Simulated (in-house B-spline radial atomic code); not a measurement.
# At³⁶⁺: binding energies from hole states

Aim: binding energies of the shells of At³⁶⁺, from runs with electrons taken out, set against the orbital energies of the parent.

Program: in-house B-spline radial atomic code version 1. Level of theory: Dirac-Hartree-Fock, average of configuration, Fermi nucleus, basis-set limit. These are calculated values, not measurements, unless marked.

### Step 1. The system

| Quantity | Value |
| --- | --- |
| element | astatine (Z = 85) |
| charge | +36 |
| electrons | 49 |
| configuration | [Kr] 4d10 4f3 |
| Hamiltonian | Dirac-Coulomb |
| nucleus | Fermi, rms radius 5.539 fm |

The outer shells:

[Kr] 4d10 4f3
```
[Kr] core
4d [↑↓][↑↓][↑↓][↑↓][↑↓]
4f [↑ ][↑ ][↑ ][  ][  ][  ][  ]
```

The boxes draw the filling by Hund's rule, which heavy ions in jj coupling don't follow; these runs average over all states of the configuration.

Settings of the run:

```ini
Z = 85
electrons = 49.0
configuration = [Kr] 4d10 4f3
hamiltonian = dirac
method = hf
spin_polarised = False
nucleus = fermi
rms_radius = 5.539118752509976
mass_number = 210
atomic_mass = 209.987147423
speed_of_light = 137.035999084
```

The reference is known from an earlier run: -22192.408980 hartree in all. Up to eight levels, counted from the top:

| orbital | occupation | energy (eV) | <r> (bohr) |
| --- | --- | --- | --- |
| 3d5/2 | 6 | -4225.19 | 0.1536 |
| 4s1/2 | 2 | -2344.27 | 0.3461 |
| 4p1/2 | 2 | -2202.39 | 0.3438 |
| 4p3/2 | 4 | -2028.98 | 0.3704 |
| 4d3/2 | 4 | -1798.68 | 0.3628 |
| 4d5/2 | 6 | -1764.01 | 0.3708 |
| 4f5/2 | 1.28571 | -1498.85 | 0.3448 |
| 4f7/2 | 1.71429 | -1489.60 | 0.3482 |

### Step 2. The 3d5/2 hole

In configurations, a minus sign after the shell means j = l − 1/2 and a plus sign j = l + 1/2; the count of electrons follows.

Changes to the settings of step 1:

```diff
@@ -1,4 +1,4 @@
 Z = 85
-electrons = 49.0
-configuration = [Kr] 4d10 4f3
+electrons = 48.0
+configuration = 1s2 2s2 2p6 3s2 3p6 3d-4 3d+5 4s2 4p6 4d10 4f3
 hamiltonian = dirac
```

Main fields of the result record, rounded:

```text
status: converged
iterations: 8
energy [hartree]: {"total": -22037.6305637, "kinetic": 26124.3857095, "nuclear": -53351.9758646, "coulomb": 5527.23507122, "exact_exchange": -337.275479797}
breit [hartree]: {"gaunt": 31.01214, "retardation": -3.262976, "frequency_dependence": -0.6765268}
qed [hartree]: {"self_energy": 24.27045, "uehling": -5.402509, "wichmann_kroll": 0.2608802}
recoil [hartree]: 0.03493971
total_with_corrections [hartree]: -21991.3941629
orbitals [hartree, bohr; first row names the columns]:
  - ["name", "occ", "eps", "<r>"]
  - ["1s1/2", 2.0, -3599.8029, 0.015288]
  - ["2s1/2", 2.0, -705.53511, 0.063538]
  - ["2p1/2", 2.0, -679.6929, 0.052021]
  - ["2p3/2", 4.0, -583.83672, 0.061247]
  - ["3s1/2", 2.0, -216.61151, 0.16377]
  - ["3p1/2", 2.0, -205.20355, 0.15454]
  - ["3p3/2", 4.0, -182.72619, 0.17072]
  - ["3d3/2", 4.0, -164.72033, 0.14776]
  - ["3d5/2", 5.0, -160.01022, 0.1535]
  - ["4s1/2", 2.0, -89.000736, 0.34308]
  - ["4p1/2", 2.0, -83.821286, 0.34031]
  - ["4p3/2", 4.0, -77.275224, 0.3665]
  - ["4d3/2", 4.0, -68.904126, 0.35776]
  - ["4d5/2", 6.0, -67.544443, 0.36495]
  - ["4f5/2", 1.2857, -57.966333, 0.33762]
  - ["4f7/2", 1.7143, -57.539277, 0.34148]
sum_r [bohr^k]: {"-1": 627.7469, "1": 10.65773, "2": 3.560194}
energy_minus_base [hartree]: 154.778416
energy_minus_base_with_corrections [hartree]: 154.620226
```

Wall time 0.76 s (1 thread, shared host).

energy_minus_base is the energy less that of the reference run.

### Step 3. The 4s hole

Changes to the settings of step 2:

```diff
@@ -2,3 +2,3 @@
 electrons = 48.0
-configuration = 1s2 2s2 2p6 3s2 3p6 3d-4 3d+5 4s2 4p6 4d10 4f3
+configuration = 1s2 2s2 2p6 3s2 3p6 3d10 4s1 4p6 4d10 4f3
 hamiltonian = dirac
```

From the record:

```text
status: converged
iterations: 8
energy [hartree]: {"total": -22106.3428668, "kinetic": 26166.2881907, "nuclear": -53531.2609304, "coulomb": 5599.47388753, "exact_exchange": -340.844014597}
breit [hartree]: {"gaunt": 31.10252, "retardation": -3.278343, "frequency_dependence": -0.6789789}
qed [hartree]: {"self_energy": 24.16258, "uehling": -5.377832, "wichmann_kroll": 0.2597364}
recoil [hartree]: 0.03475505
total_with_corrections [hartree]: -22060.1184332
orbitals [hartree, bohr; first row names the columns]:
  - ["name", "occ", "eps", "<r>"]
  - ["1s1/2", 2.0, -3597.1664, 0.015288]
  - ["2s1/2", 2.0, -702.71482, 0.063565]
  - ["2p1/2", 2.0, -676.83102, 0.052029]
  - ["2p3/2", 4.0, -581.14074, 0.061284]
  - ["3s1/2", 2.0, -214.88264, 0.16441]
  - ["3p1/2", 2.0, -203.34655, 0.15508]
  - ["3p3/2", 4.0, -181.25841, 0.17131]
  - ["3d3/2", 4.0, -162.71201, 0.14853]
  - ["3d5/2", 6.0, -158.11041, 0.15341]
  - ["4s1/2", 1.0, -88.579909, 0.34447]
  - ["4p1/2", 2.0, -83.080101, 0.34224]
  - ["4p3/2", 4.0, -76.636374, 0.36868]
  - ["4d3/2", 4.0, -68.347513, 0.36036]
  - ["4d5/2", 6.0, -67.051734, 0.3682]
  - ["4f5/2", 1.2857, -57.444938, 0.34131]
  - ["4f7/2", 1.7143, -57.096147, 0.34464]
sum_r [bohr^k]: {"-1": 629.8558, "1": 10.5296, "2": 3.499188}
energy_minus_base [hartree]: 86.0661128
energy_minus_base_with_corrections [hartree]: 85.8959553
```

It took 0.73 s on 1 thread, shared host.

### Step 4. The 4p1/2 hole

Changes to the settings of step 3:

```diff
@@ -2,3 +2,3 @@
 electrons = 48.0
-configuration = 1s2 2s2 2p6 3s2 3p6 3d10 4s1 4p6 4d10 4f3
+configuration = 1s2 2s2 2p6 3s2 3p6 3d10 4s2 4p-1 4p+4 4d10 4f3
 hamiltonian = dirac
```

From the record:

```text
status: converged
iterations: 8
energy [hartree]: {"total": -22111.5612372, "kinetic": 26173.4815784, "nuclear": -53541.874156, "coulomb": 5598.08768658, "exact_exchange": -341.256346258}
breit [hartree]: {"gaunt": 31.03883, "retardation": -3.270788, "frequency_dependence": -0.6800506}
qed [hartree]: {"self_energy": 24.25321, "uehling": -5.397303, "wichmann_kroll": 0.2605998}
recoil [hartree]: 0.03494948
total_with_corrections [hartree]: -22065.3217848
orbitals [hartree, bohr; first row names the columns]:
  - ["name", "occ", "eps", "<r>"]
  - ["1s1/2", 2.0, -3597.3409, 0.015288]
  - ["2s1/2", 2.0, -702.83155, 0.063554]
  - ["2p1/2", 2.0, -676.84106, 0.052035]
  - ["2p3/2", 4.0, -581.22358, 0.061281]
  - ["3s1/2", 2.0, -214.98716, 0.16422]
  - ["3p1/2", 2.0, -203.28322, 0.15526]
  - ["3p3/2", 4.0, -181.30262, 0.1713]
  - ["3d3/2", 4.0, -162.71598, 0.14851]
  - ["3d5/2", 6.0, -158.1431, 0.1534]
  - ["4s1/2", 2.0, -88.29354, 0.34477]
  - ["4p1/2", 1.0, -83.378305, 0.34191]
  - ["4p3/2", 4.0, -76.793856, 0.36841]
  - ["4d3/2", 4.0, -68.203695, 0.36056]
  - ["4d5/2", 6.0, -67.108742, 0.36808]
  - ["4f5/2", 1.2857, -57.403304, 0.34126]
  - ["4f7/2", 1.7143, -57.121417, 0.3446]
sum_r [bohr^k]: {"-1": 629.9809, "1": 10.53074, "2": 3.499122}
energy_minus_base [hartree]: 80.8477423
energy_minus_base_with_corrections [hartree]: 80.6926037
```

Wall time 0.8 s (1 thread, shared host).

Radial density 4πr²n(r) and radial functions P(r) = rR(r):

| r (bohr) | 4πr²n | 4p3/2 | 4f7/2 |
| --- | --- | --- | --- |
| 0.00122 | 19.98 | 0.0072 | 0.0000 |
| 0.00176 | 32.44 | 0.0141 | 0.0000 |
| 0.00255 | 50.79 | 0.0276 | 0.0000 |
| 0.00367 | 74.36 | 0.0525 | 0.0000 |
| 0.00530 | 100.5 | 0.0983 | 0.0000 |
| 0.00764 | 120.9 | 0.1777 | 0.0001 |
| 0.0110 | 126.1 | 0.3056 | 0.0004 |
| 0.0159 | 115.9 | 0.4920 | 0.0014 |
| 0.0229 | 112.8 | 0.7049 | 0.0052 |
| 0.0331 | 139.0 | 0.8378 | 0.0183 |
| 0.0477 | 161.6 | 0.6744 | 0.0593 |
| 0.0688 | 138.5 | 0.0247 | 0.1731 |
| 0.0992 | 135.3 | -0.8845 | 0.4388 |
| 0.143 | 145.2 | -1.1216 | 0.9230 |
| 0.206 | 82.40 | 0.0894 | 1.5224 |
| 0.298 | 75.19 | 1.7041 | 1.8251 |
| 0.430 | 53.03 | 1.7224 | 1.4175 |
| 0.620 | 7.896 | 0.6394 | 0.6083 |
| 0.894 | 0.1584 | 0.0757 | 0.1103 |
| 1.29 | 0.0002188 | 0.0019 | 0.0056 |

On the record's full grid the radial density has clear maxima near r = 0.011, 0.048, 0.12, 0.30 bohr.

X-ray form factor of the spherical density:

| sinθ/λ (1/Å) | f (electrons) |
| --- | --- |
| 0 | 48.000 |
| 0.1 | 47.743 |
| 0.2 | 46.986 |
| 0.3 | 45.764 |
| 0.4 | 44.138 |
| 0.6 | 39.979 |
| 0.8 | 35.190 |
| 1 | 30.426 |
| 1.4 | 22.647 |
| 1.8 | 17.847 |
| 2.5 | 13.502 |
| 4 | 7.529 |
| 6 | 4.622 |

### Step 5. The 4p3/2 hole

Changes to the settings of step 4:

```diff
@@ -2,3 +2,3 @@
 electrons = 48.0
-configuration = 1s2 2s2 2p6 3s2 3p6 3d10 4s2 4p-1 4p+4 4d10 4f3
+configuration = 1s2 2s2 2p6 3s2 3p6 3d10 4s2 4p-2 4p+3 4d10 4f3
 hamiltonian = dirac
```

From the record:

```text
status: converged
iterations: 8
energy [hartree]: {"total": -22117.9181099, "kinetic": 26196.6136243, "nuclear": -53577.7575043, "coulomb": 5604.85681649, "exact_exchange": -341.631046429}
breit [hartree]: {"gaunt": 31.09899, "retardation": -3.270909, "frequency_dependence": -0.6687006}
qed [hartree]: {"self_energy": 24.25102, "uehling": -5.400264, "wichmann_kroll": 0.2607638}
recoil [hartree]: 0.03485309
total_with_corrections [hartree]: -22071.6123517
orbitals [hartree, bohr; first row names the columns]:
  - ["name", "occ", "eps", "<r>"]
  - ["1s1/2", 2.0, -3597.0114, 0.015288]
  - ["2s1/2", 2.0, -702.63128, 0.063557]
  - ["2p1/2", 2.0, -676.71623, 0.052028]
  - ["2p3/2", 4.0, -580.98903, 0.061289]
  - ["3s1/2", 2.0, -214.82558, 0.16427]
  - ["3p1/2", 2.0, -203.2346, 0.15509]
  - ["3p3/2", 4.0, -181.09942, 0.17153]
  - ["3d3/2", 4.0, -162.584, 0.14854]
  - ["3d5/2", 6.0, -157.9699, 0.15343]
  - ["4s1/2", 2.0, -88.222765, 0.34478]
  - ["4p1/2", 2.0, -83.165824, 0.34228]
  - ["4p3/2", 3.0, -76.76344, 0.36837]
  - ["4d3/2", 4.0, -68.312018, 0.36054]
  - ["4d5/2", 6.0, -66.924433, 0.36842]
  - ["4f5/2", 1.2857, -57.376271, 0.34167]
  - ["4f7/2", 1.7143, -56.999361, 0.34496]
sum_r [bohr^k]: {"-1": 630.4031, "1": 10.50904, "2": 3.481853}
energy_minus_base [hartree]: 74.4908697
energy_minus_base_with_corrections [hartree]: 74.4020367
```

Wall time 0.72 s (1 thread, shared host).

### Step 6. The 4d3/2 hole

Changes to the settings of step 5:

```diff
@@ -2,3 +2,3 @@
 electrons = 48.0
-configuration = 1s2 2s2 2p6 3s2 3p6 3d10 4s2 4p-2 4p+3 4d10 4f3
+configuration = 1s2 2s2 2p6 3s2 3p6 3d10 4s2 4p6 4d-3 4d+6 4f3
 hamiltonian = dirac
```

From the record:

```text
status: converged
iterations: 8
energy [hartree]: {"total": -22126.3892247, "kinetic": 26205.9284175, "nuclear": -53592.9605785, "coulomb": 5603.06239061, "exact_exchange": -342.419454291}
breit [hartree]: {"gaunt": 31.13684, "retardation": -3.280963, "frequency_dependence": -0.6778966}
qed [hartree]: {"self_energy": 24.26632, "uehling": -5.400322, "wichmann_kroll": 0.2607744}
recoil [hartree]: 0.03489775
total_with_corrections [hartree]: -22080.0495692
orbitals [hartree, bohr; first row names the columns]:
  - ["name", "occ", "eps", "<r>"]
  - ["1s1/2", 2.0, -3596.9011, 0.015288]
  - ["2s1/2", 2.0, -702.69731, 0.063559]
  - ["2p1/2", 2.0, -676.70454, 0.052029]
  - ["2p3/2", 4.0, -581.0887, 0.061286]
  - ["3s1/2", 2.0, -214.90211, 0.16423]
  - ["3p1/2", 2.0, -203.27888, 0.15506]
  - ["3p3/2", 4.0, -181.20649, 0.17132]
  - ["3d3/2", 4.0, -162.58529, 0.14874]
  - ["3d5/2", 6.0, -158.05769, 0.1534]
  - ["4s1/2", 2.0, -88.395519, 0.34474]
  - ["4p1/2", 2.0, -83.038565, 0.34229]
  - ["4p3/2", 4.0, -76.774703, 0.36848]
  - ["4d3/2", 3.0, -68.340996, 0.36025]
  - ["4d5/2", 6.0, -67.072082, 0.36823]
  - ["4f5/2", 1.2857, -57.291614, 0.34142]
  - ["4f7/2", 1.7143, -57.065912, 0.34487]
sum_r [bohr^k]: {"-1": 630.582, "1": 10.51438, "2": 3.484623}
energy_minus_base [hartree]: 66.0197548
energy_minus_base_with_corrections [hartree]: 65.9648192
```

It took 0.7 s on 1 thread, shared host.

### Step 7. The 4d5/2 hole

Changes to the settings of step 6:

```diff
@@ -2,3 +2,3 @@
 electrons = 48.0
-configuration = 1s2 2s2 2p6 3s2 3p6 3d10 4s2 4p6 4d-3 4d+6 4f3
+configuration = 1s2 2s2 2p6 3s2 3p6 3d10 4s2 4p6 4d-4 4d+5 4f3
 hamiltonian = dirac
```

From the record:

```text
status: converged
iterations: 8
energy [hartree]: {"total": -22127.6572839, "kinetic": 26209.7967943, "nuclear": -53599.947559, "coulomb": 5604.99602809, "exact_exchange": -342.502547316}
breit [hartree]: {"gaunt": 31.15812, "retardation": -3.281036, "frequency_dependence": -0.6769467}
qed [hartree]: {"self_energy": 24.26301, "uehling": -5.400265, "wichmann_kroll": 0.2607717}
recoil [hartree]: 0.0348988
total_with_corrections [hartree]: -22081.2987273
orbitals [hartree, bohr; first row names the columns]:
  - ["name", "occ", "eps", "<r>"]
  - ["1s1/2", 2.0, -3596.8177, 0.015288]
  - ["2s1/2", 2.0, -702.63186, 0.06356]
  - ["2p1/2", 2.0, -676.69052, 0.052034]
  - ["2p3/2", 4.0, -580.98811, 0.061286]
  - ["3s1/2", 2.0, -214.86008, 0.16424]
  - ["3p1/2", 2.0, -203.2541, 0.15508]
  - ["3p3/2", 4.0, -181.15509, 0.17131]
  - ["3d3/2", 4.0, -162.61703, 0.14852]
  - ["3d5/2", 6.0, -157.9666, 0.15362]
  - ["4s1/2", 2.0, -88.373657, 0.34478]
  - ["4p1/2", 2.0, -83.216687, 0.34228]
  - ["4p3/2", 4.0, -76.660814, 0.36863]
  - ["4d3/2", 4.0, -68.345787, 0.36049]
  - ["4d5/2", 5.0, -67.036732, 0.36813]
  - ["4f5/2", 1.2857, -57.385167, 0.34164]
  - ["4f7/2", 1.7143, -56.958443, 0.34487]
sum_r [bohr^k]: {"-1": 630.6642, "1": 10.50834, "2": 3.479709}
energy_minus_base [hartree]: 64.7516956
energy_minus_base_with_corrections [hartree]: 64.7156611
```

It took 0.72 s on 1 thread, shared host.

### Step 8. The 4f hole

Changes to the settings of step 7:

```diff
@@ -2,3 +2,3 @@
 electrons = 48.0
-configuration = 1s2 2s2 2p6 3s2 3p6 3d10 4s2 4p6 4d-4 4d+5 4f3
+configuration = 1s2 2s2 2p6 3s2 3p6 3d10 4s2 4p6 4d10 4f2
 hamiltonian = dirac
```

From the record:

```text
status: converged
iterations: 8
energy [hartree]: {"total": -22137.6104357, "kinetic": 26220.1986297, "nuclear": -53618.23569, "coulomb": 5605.4168234, "exact_exchange": -344.990198717}
breit [hartree]: {"gaunt": 31.1973, "retardation": -3.287392, "frequency_dependence": -0.6775137}
qed [hartree]: {"self_energy": 24.26477, "uehling": -5.400051, "wichmann_kroll": 0.2607615}
recoil [hartree]: 0.03492557
total_with_corrections [hartree]: -22091.2176276
orbitals [hartree, bohr; first row names the columns]:
  - ["name", "occ", "eps", "<r>"]
  - ["1s1/2", 2.0, -3596.5979, 0.015288]
  - ["2s1/2", 2.0, -702.51371, 0.063569]
  - ["2p1/2", 2.0, -676.52132, 0.052041]
  - ["2p3/2", 4.0, -580.88212, 0.061299]
  - ["3s1/2", 2.0, -214.97778, 0.16427]
  - ["3p1/2", 2.0, -203.3475, 0.15511]
  - ["3p3/2", 4.0, -181.27337, 0.17135]
  - ["3d3/2", 4.0, -162.67433, 0.14857]
  - ["3d5/2", 6.0, -158.08048, 0.15344]
  - ["4s1/2", 2.0, -88.504677, 0.34459]
  - ["4p1/2", 2.0, -83.287535, 0.3421]
  - ["4p3/2", 4.0, -76.835276, 0.36831]
  - ["4d3/2", 4.0, -68.374003, 0.36029]
  - ["4d5/2", 6.0, -67.079064, 0.3681]
  - ["4f5/2", 0.85714, -57.483579, 0.34111]
  - ["4f7/2", 1.1429, -57.13535, 0.34443]
sum_r [bohr^k]: {"-1": 630.8793, "1": 10.52848, "2": 3.496353}
energy_minus_base [hartree]: 54.7985439
energy_minus_base_with_corrections [hartree]: 54.7967608
```

It took 0.68 s on 1 thread, shared host.

### Step 9. Binding energies

| hole | ΔSCF (eV) | with Breit, QED, recoil (eV) | −ε of the parent (eV) | −ε less ΔSCF (eV) |
| --- | --- | --- | --- | --- |
| 3d5/2 | 4211.74 | 4207.43 | 4225.19 | 13.46 |
| 4s | 2341.98 | 2337.35 | 2344.27 | 2.30 |
| 4p1/2 | 2199.98 | 2195.76 | 2202.39 | 2.42 |
| 4p3/2 | 2027.00 | 2024.58 | 2028.98 | 1.98 |
| 4d3/2 | 1796.49 | 1794.99 | 1798.68 | 2.19 |
| 4d5/2 | 1761.98 | 1761.00 | 1764.01 | 2.02 |
| 4f | 1491.14 | 1491.10 | - | - |

**Reading.** Relaxation of the remaining electrons brings each binding energy under −ε, by 13.5 eV for 3d5/2 and 2.02 eV for 4d5/2. A dash stands where an open shell is averaged over j, so that no single parent level belongs to the hole. Values are for the free ion, measured from the vacuum level.
